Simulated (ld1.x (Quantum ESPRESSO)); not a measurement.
# Pseudopotential generation for I: ultrasoft, PBE

Aim: build the potential from the settings below, then test how well it stands in for the atom: other configurations, scattering, ghost states and the plane-wave cutoff that it needs.

Method: ld1.x (Quantum ESPRESSO) 7.5, PBE, scalar-relativistic.

**1. Settings**

Typed settings, in words:

```
element                 : iodine (I, Z = 53)
type                    : ultrasoft
frozen core             : [Ar] 3d10
valence charge          : 25
reference configuration : 4s2 4p6 4d10 5s2 5p5
partial waves           : 4s (bound): rcut 0.95, rcutus 1.05 bohr; 5s (bound): rcut 0.95, rcutus 1.05 bohr; 4p (bound): rcut 1.05, rcutus 1.20 bohr; 5p (bound): rcut 1.05, rcutus 1.20 bohr; 4d (bound): rcut 1.40, rcutus 1.65 bohr; 4d channel at -0.9 Ry: rcut 1.40, rcutus 1.65 bohr; 4f channel at -0.2 Ry: rcut 1.35, rcutus 1.55 bohr; 4f channel at 0.65 Ry: rcut 1.35, rcutus 1.55 bohr
local potential         : all-electron potential smoothed inside 0.90 bohr (lloc = -2)
core correction         : a·sin(br)/r model core inside 0.65 bohr
augmentation charge     : built from norm-conserving waves at rcut, not smoothed further
```

The nodes and maxima of the atom's own shells, from an earlier all-electron run, set the scale for the radii.

All-electron outer shells of the reference configuration (PBE, scalar-relativistic, ld1.x):

```tsv
shell	level (eV)	outermost node (bohr)	outermost maximum (bohr)
3p	-859.35	0.13	0.28
3d	-605.97	–	0.23
4s	-180.60	0.37	0.68
4p	-127.57	0.37	0.72
4d	-50.28	0.35	0.78
5s	-17.41	0.88	1.70
5p	-7.09	0.96	2.02
```

**2. The generation run**

I.in

```
 &input
   title='I', zed=53., rel=1, dft='PBE', iswitch=3,
   config='[Kr] 4d10 4f-2 5s2 5p5',
   nld=4, rlderiv=1.80, eminld=-15.0, emaxld=5.0, deld=0.04
 /
 &inputp
   pseudotype=3, tm=.true., lloc=-2, rcloc=0.90,
   nlcc=.true., rcore=0.65,
   file_pseudopw='I.UPF', file_wfcaegen='ae.wfc', file_wfcncgen='nc.wfc', file_beta='beta', file_chi='chi', file_wfcusgen='us.wfc'
 /
8
4S  1  0   2.00   0.00  0.95  1.05  0.0
5S  2  0   2.00   0.00  0.95  1.05  0.0
4P  2  1   6.00   0.00  1.05  1.20  0.0
5P  3  1   5.00   0.00  1.05  1.20  0.0
4D  3  2  10.00   0.00  1.40  1.65  0.0
4D  3  2   0.00  -0.90  1.40  1.65  0.0
4F  4  3  -2.00  -0.20  1.35  1.55  0.0
4F  4  3  -2.00   0.65  1.35  1.55  0.0
 &test
   configts(1)='4s2 4p6 4d10 5s2 5p5'
 /
```

Command:

```
ld1.x < I.in > I.out
```

Output in I.out (without the banner and most projector matrices):

```text
     Program LD1 v.7.5
     --------------------------- All-electron run ----------------------------

     I
     scalar relativistic calculation

     atomic number is 53.00
     dft =PBE   lsd =0 sic =0 latt =0  beta=0.20 tr2=1.0E-14
     Exchange-correlation= PBE
                           (   1   4   3   4   0   0   0)
     mesh =1247 r(mesh) =  99.95380 a.u. xmin = -7.00 dx = 0.01250
     1 Ry =  13.60569312 eV, c = 137.03599908

     n l     nl                  e(Ry)          e(Ha)          e(eV)
     1 0     1S 1( 2.00)     -2424.3583     -1212.1792    -32985.0753
     2 0     2S 1( 2.00)      -374.5694      -187.2847     -5096.2757
     2 1     2P 1( 6.00)      -336.1798      -168.0899     -4573.9590
     3 0     3S 1( 2.00)       -75.5998       -37.7999     -1028.5883
     3 1     3P 1( 6.00)       -63.1611       -31.5805      -859.3504
     4 0     4S 1( 2.00)       -13.2735        -6.6367      -180.5947
     4 1     4P 1( 6.00)        -9.3762        -4.6881      -127.5694
     3 2     3D 1(10.00)       -44.5378       -22.2689      -605.9680
     4 2     4D 1(10.00)        -3.6954        -1.8477       -50.2791
     5 0     5S 1( 2.00)        -1.2794        -0.6397       -17.4072
     5 1     5P 1( 5.00)        -0.5208        -0.2604        -7.0858

     final scf error:  6.9E-15 reached in  24 iterations

     Etot =  -14232.800439 Ry,   -7116.400219 Ha, -193647.115053 eV

     Ekin =   14939.887313 Ry,    7469.943657 Ha,  203267.522078 eV
     Encl =  -34438.631382 Ry,  -17219.315691 Ha, -468561.450163 eV
     Eh   =    5627.968328 Ry,    2813.984164 Ha,   76572.409982 eV
     Exc  =    -362.024698 Ry,    -181.012349 Ha,   -4925.596949 eV

     normalization and overlap integrals

     s(1S/1S) =  1.000000  <r> =   0.0272  <r2> =    0.0010  r(max) =   0.0175
     s(2S/2S) =  1.000000  <r> =   0.1172  <r2> =    0.0162  r(max) =   0.0995
     s(2P/2P) =  1.000000  <r> =   0.1025  <r2> =    0.0128  r(max) =   0.0794
     s(3S/3S) =  1.000000  <r> =   0.3141  <r2> =    0.1127  r(max) =   0.2843
     s(3P/3P) =  1.000000  <r> =   0.3121  <r2> =    0.1130  r(max) =   0.2807
     s(4S/4S) =  1.000000  <r> =   0.7400  <r2> =    0.6185  r(max) =   0.6820
     s(4P/4P) =  1.000000  <r> =   0.7920  <r2> =    0.7147  r(max) =   0.7169
     s(3D/3D) =  1.000000  <r> =   0.2886  <r2> =    0.0986  r(max) =   0.2327
     s(4D/4D) =  1.000000  <r> =   0.9213  <r2> =    0.9944  r(max) =   0.7825
     s(5S/5S) =  1.000000  <r> =   1.9657  <r2> =    4.3827  r(max) =   1.6984
     s(5P/5P) =  1.000000  <r> =   2.4752  <r2> =    7.0926  r(max) =   2.0233

     ------------------------ End of All-electron run ------------------------

     --------------------- Generating US pseudopotential ---------------------

      Generating local potential from pseudized AE potential:
      Matching radius rcloc =   0.9000
      Enforcing V''(0)=0 (lloc=-2)

      Local pseudo, rcloc= 0.909 Estimated cut-off energy=    37.76 Ry

      Computing core charge for nlcc:

       r > 0.66 : true rho core
       r < 0.66 : rho core = a sin(br)/r    a=  10.47  b=   4.29

      Integrated core pseudo-charge :   1.87

      Wfc   4S  rcut= 0.956  Using Troullier-Martins method
      Wfc-us  4S rcutus= 1.056  Estimated cut-off energy=    48.04 Ry

      Wfc   5S  rcut= 0.956  Using Troullier-Martins method
      Wfc-us  5S rcutus= 1.056  Estimated cut-off energy=    93.11 Ry

      Wfc   4P  rcut= 1.056  Using Troullier-Martins method
      Wfc-us  4P rcutus= 1.197  Estimated cut-off energy=    59.51 Ry

      Wfc   5P  rcut= 1.056  Using Troullier-Martins method
      Wfc-us  5P rcutus= 1.197  Estimated cut-off energy=   109.14 Ry

      Wfc   4D  rcut= 1.391  Using Troullier-Martins method
      Wfc-us  4D rcutus= 1.657  Estimated cut-off energy=    44.69 Ry

      Wfc   4D  rcut= 1.391  Using Troullier-Martins method
      Wfc-us  4D rcutus= 1.657  Estimated cut-off energy=    77.49 Ry

      Wfc   4F  rcut= 1.356  Using Troullier-Martins method
      Wfc-us  4F rcutus= 1.537  Estimated cut-off energy=    61.15 Ry

      Wfc   4F  rcut= 1.356  Using Troullier-Martins method
      Wfc-us  4F rcutus= 1.537  Estimated cut-off energy=    62.50 Ry

     ------------------- End of pseudopotential generation -------------------

     [... the all-electron block is printed once more ...]


     Computing logarithmic derivative in   1.79675

       Warning: n=3, l=2 expected 0 nodes, found 1
       Setting wfc to zero for this iteration
       (This warning will only be printed once per wavefunction)

     Computing logarithmic derivative in   1.79675
     Computing the partial wave expansion
     R is outside the sphere for l=    0 j= 0.00
     R is outside the sphere for l=    0 j= 0.00
     R is outside the sphere for l=    1 j= 0.00
     R is outside the sphere for l=    1 j= 0.00
     R is outside the sphere for l=    2 j= 0.00
     R is outside the sphere for l=    2 j= 0.00
     R is outside the sphere for l=    3 j= 0.00
     R is outside the sphere for l=    3 j= 0.00

     ---------------------- Testing the pseudopotential ----------------------

     I
     scalar relativistic calculation

     atomic number is 53.00   valence charge is 25.00
     dft =PBE   lsd =0 sic =0 latt =0  beta=0.20 tr2=1.0E-14
     mesh =1247 r(mesh) =  99.95380 xmin = -7.00 dx = 0.01250

     n l     nl             e AE (Ry)        e PS (Ry)    De AE-PS (Ry)
     1 0     4S   1( 2.00)      -13.27346      -13.94948        0.67601  !
     2 1     4P   1( 6.00)       -9.37618      -10.01639        0.64021  !
     3 2     4D   1(10.00)       -3.69545       -4.26891        0.57346  !
     2 0     5S   1( 2.00)       -1.27940       -1.14762       -0.13178  !
     3 1     5P   1( 5.00)       -0.52079       -0.50493       -0.01586  !

     eps = 9.2E-15  iter = 28

     Etot =  -14232.800439 Ry,   -7116.400219 Ha, -193647.115053 eV
     Etotps =  -596.955027 Ry,    -298.477514 Ha,   -8121.986910 eV

     Ekin =     138.450846 Ry,      69.225423 Ha,    1883.719717 eV
     Encl =   -1244.578555 Ry,    -622.289277 Ha,  -16933.353882 eV
     Ehrt =     469.773532 Ry,     234.886766 Ha,    6391.594519 eV
     Ecxc =     -49.398076 Ry,     -24.699038 Ha,    -672.095060 eV
     (Ecc =      -3.642208 Ry,      -1.821104 Ha,     -49.554770 eV)
     Epseu=      88.797225 Ry,      44.398613 Ha,    1208.147796 eV

     ---------------------- End of pseudopotential test ----------------------
```

Wall time 4.3 s (1 thread of AMD EPYC 9R14, shared host). (Generation and the later configuration tests together.)

All-electron and pseudo partial waves u(r) = r·R(r), from the program's wave files:

```
r (bohr)    5p AE    5p PS
   0.082  -0.1164  -0.0407
   0.165   0.1416  -0.1536
   0.248   0.2068  -0.3084
   0.330   0.0722  -0.4627
   0.413  -0.1152  -0.5813
   0.495  -0.2579  -0.6344
   0.578  -0.3278  -0.6138
   0.660  -0.3264  -0.5284
   0.742  -0.2715  -0.3988
   0.825  -0.1809  -0.2479
   0.908  -0.0718  -0.0987
   0.990   0.0419   0.0351
   1.072   0.1533   0.1528
   1.155   0.2584   0.2585
   1.238   0.3529   0.3529
   1.320   0.4345   0.4345
   1.402   0.5040   0.5040
   1.485   0.5626   0.5626
   1.568   0.6099   0.6099
   1.650   0.6466   0.6466
   1.733   0.6745   0.6745
   1.815   0.6939   0.6939
   1.898   0.7063   0.7063
   1.980   0.7122   0.7122
   2.062   0.7128   0.7128
   2.145   0.7088   0.7088
```

(Continued in part 2 of 2.)
